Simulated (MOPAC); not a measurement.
# AM1 run of GaHSCl2 (SMILES [SH][Ga]([Cl])[Cl])

What is the adiabatic ionisation energy of GaHSCl2 at AM1? 

The results are computed with MOPAC 23.2.5.

8 further runs of the same task are left out: 8 set aside as unsound or not needed.

**1. The structure to begin with**

The species is GaHSCl2 (5 atoms), meant as a singlet with charge 0. As SMILES, `[SH][Ga]([Cl])[Cl]`. All atoms were displaced at random from a relaxed shape. The run starts from this shape.

Bond lengths: S1–Ga2 2.139 Å, Ga2–Cl3 2.113 Å, Ga2–Cl4 2.145 Å, S1–H5 1.358 Å. Angles: S1–Ga2–Cl3 121.4°, S1–Ga2–Cl4 121.0°, Cl3–Ga2–Cl4 117.6°, Ga2–S1–H5 93.8°.

**2. A structure relaxation at AM1**

File calc.mop:

```
AM1 PRECISE GRADIENTS CYCLES=300 EF GNORM=0.05 DISP AUX(PRECISION=6) THREADS=1
optimise of Cl2GaHS

S      0.081684     1.666028     0.391066
Ga     0.302006    -0.437106     0.068162
Cl     1.929286    -1.511838     0.880352
Cl    -1.152571    -1.539758    -1.058856
H     -1.067696     1.748435    -0.327357
```

Run with:

```bash
$ mopac calc.mop
```

calc.out:

```text
MOPAC v23.2.5
AM1 CALCULATION RESULTS
[...]
 *  GNORM      - EXIT WHEN GRADIENT NORM DROPS BELOW 0.050
[...]
           Empirical Formula: H S Ga Cl2  =     5 atoms
      MOLECULAR POINT GROUP   :   Cs
[...]
 CYCLE:     1 TIME:   0.004 TIME LEFT:  2.00D  GRAD.:    24.915 HEAT: -66.21622
[...]
 CYCLE:    22 TIME:   0.000 TIME LEFT:  2.00D  GRAD.:     0.043 HEAT: -67.13851
[...]
     SCF FIELD WAS ACHIEVED
[...]
                              SUM =        -67.13851 KCAL/MOL = FINAL HEAT OF FORMATION
          TOTAL ENERGY            =      -1018.10508 EV
          ELECTRONIC ENERGY       =      -1987.96917 EV
          CORE-CORE REPULSION     =        969.86409 EV
          COSMO AREA              =        135.25 SQUARE ANGSTROMS
          COSMO VOLUME            =        124.72 CUBIC ANGSTROMS
          GRADIENT NORM           =          0.04297          =       0.01922 PER ATOM
          IONIZATION POTENTIAL    =         10.790744 EV
          HOMO LUMO ENERGIES (EV) =        -10.791 -3.102
          NO. OF FILLED LEVELS    =         12
          MOLECULAR WEIGHT        =        173.7089         POINT GROUP:  Cs
[...]
                             CARTESIAN COORDINATES
   1    S        0.098618870     1.675183461     0.397343829
   2   Ga        0.285517272    -0.498546936     0.056133169
   3   Cl        1.925511580    -1.460778545     0.883690031
   4   Cl       -1.146758684    -1.531864345    -1.059881509
   5    H       -1.038141284     1.858219270    -0.276423409
           Empirical Formula: H S Ga Cl2  =     5 atoms
      MOLECULAR POINT GROUP   :   Cs
[...]
              NET ATOMIC CHARGES AND DIPOLE CONTRIBUTIONS
  ATOM NO.   TYPE          CHARGE      No. of ELECS.   s-Pop       p-Pop
    1          S          -0.137523        6.1375     1.90371     4.23382
    2         Ga           0.459577        2.5404     0.23625     2.30417
    3         Cl          -0.190864        7.1909     1.97273     5.21813
    4         Cl          -0.227874        7.2279     1.97321     5.25466
    5          H           0.096683        0.9033     0.90332
 DIPOLE           X         Y         Z       TOTAL
 POINT-CHG.    -0.427     1.672     0.083     1.727
 HYBRID        -0.858    -0.253    -0.591     1.072
 SUM           -1.285     1.419    -0.508     1.981
[...]
 * JOB ENDED NORMALLY *
[...]
```

Wall time 0.06 s (1 thread of Arm Neoverse V2, shared host).

Steps, from the record of the run:

| step | energy from the first frame kept (eV) | largest force (eV/Å) |
| --- | --- | --- |
| 0 | 0.0000 | 0.7940 |
| 1 | -0.0313 | 0.2759 |
| 2 | -0.0353 | 0.0852 |
| 3 | -0.0360 | 0.0756 |
| 4 | -0.0372 | 0.0766 |
| 5 | -0.0377 | 0.0635 |
| 6 | -0.0385 | 0.0445 |
| 7 | -0.0387 | 0.0294 |
| 8 | -0.0389 | 0.0366 |
| 9 | -0.0390 | 0.0320 |
| 10 | -0.0397 | 0.0300 |
| 11 | -0.0398 | 0.0166 |
| 12 | -0.0398 | 0.0145 |
| 13 | -0.0399 | 0.0138 |
| 14 | -0.0400 | 0.0092 |
| 15 | -0.0400 | 0.0065 |
| 16 | -0.0400 | 0.0059 |
| 17 | -0.0400 | 0.0055 |
| 18 | -0.0400 | 0.0037 |
| 19 | -0.0400 | 0.0023 |
| 20 | -0.0400 | 0.0017 |
| 21 | -0.0400 | 0.0010 |

After the run. Bond lengths: S1–Ga2 2.208 Å, Ga2–Cl3 2.074 Å, Ga2–Cl4 2.089 Å, S1–H5 1.334 Å. Angles: S1–Ga2–Cl3 117.5°, S1–Ga2–Cl4 120.8°, Cl3–Ga2–Cl4 121.7°, Ga2–S1–H5 97.4°.

**3. The doublet cation: a geometry optimisation at AM1**

File cl2gahs.mop:

```
DOUBLET DISP UHF GNORM=0.05 CHARGE=1 CYCLES=300 AM1 AUX(PRECISION=6) THREADS=1
Cl2GaHS

S      0.098619 +1     1.675183 +1     0.397344 +1
Ga     0.285517 +1    -0.498547 +1     0.056133 +1
Cl     1.925512 +1    -1.460779 +1     0.883690 +1
Cl    -1.146759 +1    -1.531864 +1    -1.059882 +1
H     -1.038141 +1     1.858219 +1    -0.276423 +1
```

Run with:

```bash
$ mopac cl2gahs.mop
```

cl2gahs.out:

```text
MOPAC v23.2.5
AM1 CALCULATION RESULTS
[...]
 *  GNORM      - EXIT WHEN GRADIENT NORM DROPS BELOW 0.050
[...]
           Empirical Formula: H S Ga Cl2  =     5 atoms
      MOLECULAR POINT GROUP   :   Cs
[...]
 CYCLE:     1 TIME:   0.004 TIME LEFT:  2.00D  GRAD.:    87.007 HEAT:  167.9351
[...]
 CYCLE:    20 TIME:   0.004 TIME LEFT:  2.00D  GRAD.:     0.050 HEAT:  157.9288
[...]
     SCF FIELD WAS ACHIEVED
[...]
                              SUM =        157.92877 KCAL/MOL = FINAL HEAT OF FORMATION
          TOTAL ENERGY            =      -1008.34524 EV
          ELECTRONIC ENERGY       =      -1962.82770 EV
          CORE-CORE REPULSION     =        954.48246 EV
          COSMO AREA              =        137.37 SQUARE ANGSTROMS
          COSMO VOLUME            =        126.66 CUBIC ANGSTROMS
          GRADIENT NORM           =          0.04980          =       0.02227 PER ATOM
          IONIZATION POTENTIAL    =         15.570854 EV
          ALPHA SOMO LUMO (EV)    =        -17.004 -8.071
          BETA  SOMO LUMO (EV)    =        -15.571 -8.998
          NO. OF ALPHA ELECTRONS  =         12
          NO. OF BETA  ELECTRONS  =         11
          MOLECULAR WEIGHT        =        173.7089         POINT GROUP:  Cs
[...]
                             CARTESIAN COORDINATES
   1    S        0.096256759     1.821730552     0.424350343
   2   Ga        0.297165078    -0.704725843     0.019636809
   3   Cl        1.942511071    -1.382454747     0.911654687
   4   Cl       -1.175583689    -1.492714255    -1.072364191
   5    H       -1.051570261     2.049967145    -0.216987427
           Empirical Formula: H S Ga Cl2  =     5 atoms
      MOLECULAR POINT GROUP   :   Cs
[...]
              NET ATOMIC CHARGES AND DIPOLE CONTRIBUTIONS
  ATOM NO.   TYPE          CHARGE      No. of ELECS.   s-Pop       p-Pop
    1          S           0.467018        5.5330     1.92520     3.60778
    2         Ga           0.492629        2.5074     0.27451     2.23286
    3         Cl          -0.002694        7.0027     1.97036     5.03233
    4         Cl          -0.029050        7.0290     1.97046     5.05859
    5          H           0.072097        0.9279     0.92790
 DIPOLE           X         Y         Z       TOTAL
 POINT-CHG.    -0.687     5.860     0.811     5.956
 HYBRID        -0.905    -0.047    -0.552     1.061
 SUM           -1.592     5.813     0.258     6.033
[...]
                    (S**2)  =    0.894022
[...]
 * JOB ENDED NORMALLY *
[...]
```

It took 0.06 s on 1 thread of Arm Neoverse V2, shared host.

Step by step:

| step | energy from the first frame kept (eV) | largest force (eV/Å) |
| --- | --- | --- |
| 0 | 0.0000 | 2.9204 |
| 1 | -0.3756 | 0.7334 |
| 2 | -0.4058 | 0.2502 |
| 3 | -0.4129 | 0.2069 |
| 4 | -0.4194 | 0.1681 |
| 5 | -0.4244 | 0.1934 |
| 6 | -0.4294 | 0.1483 |
| 7 | -0.4318 | 0.0993 |
| 8 | -0.4327 | 0.0311 |
| 9 | -0.4328 | 0.0230 |
| 10 | -0.4329 | 0.0193 |
| 11 | -0.4331 | 0.0278 |
| 12 | -0.4332 | 0.0390 |
| 13 | -0.4336 | 0.0462 |
| 14 | -0.4337 | 0.0198 |
| 15 | -0.4338 | 0.0165 |
| 16 | -0.4338 | 0.0174 |
| 17 | -0.4339 | 0.0134 |
| 18 | -0.4339 | 0.0064 |
| 19 | -0.4339 | 0.0014 |

After the run. Bond lengths: S1–Ga2 2.567 Å, Ga2–Cl3 1.991 Å, Ga2–Cl4 1.996 Å, S1–H5 1.335 Å. Angles: S1–Ga2–Cl3 109.2°, S1–Ga2–Cl4 114.7°, Cl3–Ga2–Cl4 136.1°, Ga2–S1–H5 99.2°.

**4. Outcome**

Level: AM1.

| quantity | value |
| --- | --- |
| run 1, AM1: total energy at the end | -37.41467 Eh |
| run 1, AM1: dipole moment | 1.98 D |
| run 1, AM1: HOMO energy | -10.79 eV |
| run 1, AM1: LUMO energy | -3.10 eV |
| run 1, AM1: HOMO–LUMO gap | 7.69 eV |
| run 1, AM1: heat of formation | -67.1 kcal/mol |
| doublet cation: total energy at the end | -37.05600 Eh |
| doublet cation: HOMO energy (over α and β) | -15.57 eV |
| doublet cation: LUMO energy (over α and β) | -9.00 eV |
| doublet cation: heat of formation | 157.9 kcal/mol |
| doublet cation: ⟨S²⟩ | 0.894 |
| adiabatic ionisation energy (to the doublet cation, no zero-point term) | 9.760 eV |

In words: The adiabatic ionisation energy (to the doublet cation, no zero-point term) is 9.76 eV (225 kcal/mol). The optimisation (run 1, AM1) took 21 steps and changed the energy by -0.040 eV. ⟨S²⟩ (doublet cation) is 0.89 where a pure doublet has 0.75: the reference is spin-contaminated. The optimisation (doublet cation) took 19 steps and changed the energy by -0.434 eV.
